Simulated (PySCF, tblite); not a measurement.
# C₃H₃BF₂O: geometry, infrared bands, NMR shifts and spin-spin couplings

Aim: predict the infrared bands, NMR shifts and spin-spin couplings of C₃H₃BF₂O (`O=C/C=C\B(F)F`).

Computed with tblite 0.8.0 and PySCF 2.14.0, with density-fitted response routines of our own, on a single molecule in the gas phase. Atoms are numbered from 0 throughout.

**1. The molecule as given**

10 atoms, charge 0, multiplicity 1; geometry from: force field or distance geometry start.

Bonds of the start (Å): O0–C1 1.27, C1–C2 1.46, C2–C3 1.33, C3–B4 1.56, B4–F5 1.44, B4–F6 1.46, C1–H7 1.07, C2–H8 1.10, C3–H9 1.07.

**2. Geometry optimisation with GFN2-xTB**

The job: settings as JSON, then the geometry in Å.

```
{"job": {"kind": "relax", "xc": "GFN2-xTB", "basis": "xTB"}, "charge": 0, "multiplicity": 1}
O     -0.637200    -1.714300     0.232100
C     -1.374000    -0.706200    -0.017300
C     -0.833800     0.636700    -0.171100
C      0.467700     0.890600    -0.085100
B      1.379500    -0.332000     0.226300
F      2.195200    -0.234400     1.405700
F      1.879200    -1.036200    -0.946900
H     -2.429800    -0.860400    -0.090100
H     -1.505300     1.485700    -0.383100
H      0.867400     1.875000    -0.193100
```

On the command line:

```console
> OMP_NUM_THREADS=1 python probes_run.py task.json out
```

The driver reads the jobs from task.json and runs them one after another.

**Question.** This job is followed by: GFN2-xTB harmonic vibrations, gas phase; GIAO PBE0/pcSseg-1 NMR shielding, non-relativistic, gas phase; B3LYP/pcJ-1 indirect spin-spin coupling, non-relativistic, gas phase. Predict these results of the whole session: strongest single infrared mode (GFN2-xTB); zero-point energy (GFN2-xTB); 13C shifts against TMS (PBE0/pcSseg-1); 1H shifts against TMS (PBE0/pcSseg-1); 17O shifts against H2O (PBE0/pcSseg-1); 11B shifts against BF3·OEt2 (PBE0/pcSseg-1); 19F shifts against CFCl3 (PBE0/pcSseg-1, means over atoms taken as alike); surface potential, least and greatest; largest coupling of the table (B3LYP/pcJ-1).

**Answer**, as computed:

| quantity | value |
| --- | --- |
| strongest single infrared mode (GFN2-xTB) | 1136 cm⁻¹, 354 km/mol |
| zero-point energy (GFN2-xTB) | 37.5 kcal/mol |
| 13C shifts against TMS (PBE0/pcSseg-1) | 208.6, 205.2, 137.9 ppm |
| 1H shifts against TMS (PBE0/pcSseg-1) | 9.28, 9.04, 6.92 ppm |
| 17O shifts against H2O (PBE0/pcSseg-1) | 461.0 ppm |
| 11B shifts against BF3·OEt2 (PBE0/pcSseg-1) | 8.5 ppm |
| 19F shifts against CFCl3 (PBE0/pcSseg-1, means over atoms taken as alike) | -175.1 ppm |
| surface potential, least and greatest | -1.53 V and 1.95 V |
| largest coupling of the table (B3LYP/pcJ-1) | 1J(C,H) C1–H7, 187.5 Hz |

Relaxing lowered the energy by 1.270 eV in 49 steps; the close pair that moved most is O0–B4, from 2.445 to 1.682 Å. All 24 modes are real, so the xTB geometry is a minimum. The strongest single mode, at 1136 cm⁻¹, moves mainly B4. Unscaled tight-binding wavenumbers are off by several per cent, some by more. Its intensities can rank the bands wrongly. At PBE0/pcSseg-1: The largest span, 784 ppm, is at O0, where the paramagnetic term is -524 ppm. At PBE0/pcSseg-1, counted by nearest atom on the grid, the HOMO lies on C2 38 %; C3 28 %, the LUMO on C1, C3 about 30 % each; O0 17 %. In the run at B3LYP/pcJ-1, the largest coupling of the table is C1–H7, 187.5 Hz, of which the Fermi-contact term gives 187.7 Hz. Couplings across rotatable bonds belong to this one conformer; where others are populated, the observed values are averages. Density functionals describe couplings to fluorine poorly, F–F couplings above all, so those rows are rough.

Wall times with 10 atoms in the input: PBE0/pcSseg-1 NMR shielding in PySCF, 46 s; B3LYP/pcJ-1 indirect spin-spin coupling in PySCF, 76 s. They ran on one thread of Intel Xeon at 2.5 GHz. Each time covers all that its run computed. The hosts were shared with other jobs.
